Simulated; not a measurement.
# Ti3Pd: the cost of one run

Method: DFT PBE, scalar-relativistic, plane waves, PAW.

## (1) The system as given

It takes space group Pm-3m (No. 221, cubic). Conventional cell: a = 4.099 Å, b = 4.099 Å, c = 4.099 Å, α = 90.00°, β = 90.00°, γ = 90.00°. Ti (site symmetry 4/mmm) has 8 Ti at 2.90 Å and 4 Ag at 2.90 Å as nearest neighbours. Ag (site symmetry m-3m) is surrounded by 12 Ti at 2.90 Å.

Structure file:

```cif
data_structure
_symmetry_space_group_name_H-M 'P 1'
_symmetry_Int_Tables_number 1
_cell_length_a 4.0988
_cell_length_b 4.0988
_cell_length_c 4.0988
_cell_angle_alpha 90.000
_cell_angle_beta 90.000
_cell_angle_gamma 90.000
_cell_volume 68.86
loop_
_atom_site_label
_atom_site_type_symbol
_atom_site_fract_x
_atom_site_fract_y
_atom_site_fract_z
_atom_site_occupancy
Ti1 Ti 0.50000 0.50000 0.00000 1
Ti2 Ti 0.50000 0.00000 0.50000 1
Ti3 Ti 0.00000 0.50000 0.50000 1
Ag1 Ag 0.00000 0.00000 0.00000 1
```

The structure comes from the Materials Project (structure only).

## (2) One element swapped, cell strained: Ag → Pd, first probe

The change: Pd takes all sites of Ag, and lengths are scaled by 0.994 as a first guess of the size; strain xx, yy, zz, yz, xz, xy = -2.3, -2.3, -2.3, +0.0, +0.0, +0.0 %.

Contents of input.yaml:

```yaml
crystal:
  lattice:
    - [3.9821203523, 0.0, 0.0]
    - [0.0, 3.9821203523, 0.0]
    - [0.0, 0.0, 3.9821203523]
  atoms:
    - { symbol: Ti, position: [0.5, 0.5, 0.0] }
    - { symbol: Ti, position: [0.5, 0.0, 0.5] }
    - { symbol: Ti, position: [0.0, 0.5, 0.5] }
    - { symbol: Pd, position: [0.0, 0.0, 0.0] }
basis:
  ecutwfc: 420
kpoints:
  mp_grid: { grid: [4, 4, 4] }
hamiltonian:
  xc: pbe
scf:
  occupations: { method: gaussian, width: 0.1 }
output:
  forces: true
  stress: true
  eigenvalues: true
```

On the command line:

```
dft run input.yaml --threads 1 --pin off --max-ram 1331MiB --backend cpu --events-out ev --progress --plain --runs-dir out
```

What time and memory should one allow on 1 thread of an Arm CPU, shared host?

About 2 s, with a peak of 0.31 GiB.
